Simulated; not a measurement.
# WS2: the cost of one run

Method: DFT PBE+D3(BJ), scalar-relativistic, plane waves, PAW.

3 further runs of the same task are left out: 3 that didn't finish.

**1. The structure to begin with**

Symmetry: P-6m2, No. 187, hexagonal system. The conventional cell has a = 3.439 Å, b = 3.439 Å, c = 32.000 Å, α = 90.00°, β = 90.00°, γ = 120.00°. W (site symmetry -6m2) is surrounded by 6 S at 2.56 Å. S (site symmetry 3m) has 3 W at 2.56 Å as nearest neighbours.

Structure file:

```
CELL_PARAMETERS angstrom
3.43863 0.00000 0.00000
-1.71931 2.97794 0.00000
0.00000 0.00000 32.00000
ATOMIC_POSITIONS crystal
W 0.00000 0.00000 0.50000
S 0.33333 0.66667 0.55044
S 0.33333 0.66667 0.44956
```

**2. Probe: one point at the start**

Along c the cell is not periodic, so the sheet has no images above or below.

The input, input.yaml:

```yaml
crystal:
  lattice:
    - [3.43862672, 0.0, 0.0]
    - [-1.71931336, 2.9779380937, 0.0]
    - [0.0, 0.0, 32.0]
  atoms:
    - { symbol: W, position: [0.0, 0.0, 0.5] }
    - { symbol: S, position: [0.3333333333, 0.6666666667, 0.5504415266] }
    - { symbol: S, position: [0.3333333333, 0.6666666667, 0.4495584734] }
  periodic: [true, true, false]
basis:
  ecutwfc: 420
kpoints:
  mp_grid: { grid: [6, 6, 1] }
hamiltonian:
  xc: pbe
  dispersion: d3bj
scf:
  occupations: { method: gaussian, width: 0.1 }
output:
  forces: true
  stress: true
  eigenvalues: true
```

Run with:

```
> dft run input.yaml --threads 1 --pin off --max-ram 2560MiB --backend cpu --events-out ev --progress --plain --runs-dir out
```

What time and memory should one allow on 1 thread of Intel Xeon 6975P-C (Granite Rapids), shared host?

About 2.2 s, with a peak of 0.44 GiB.
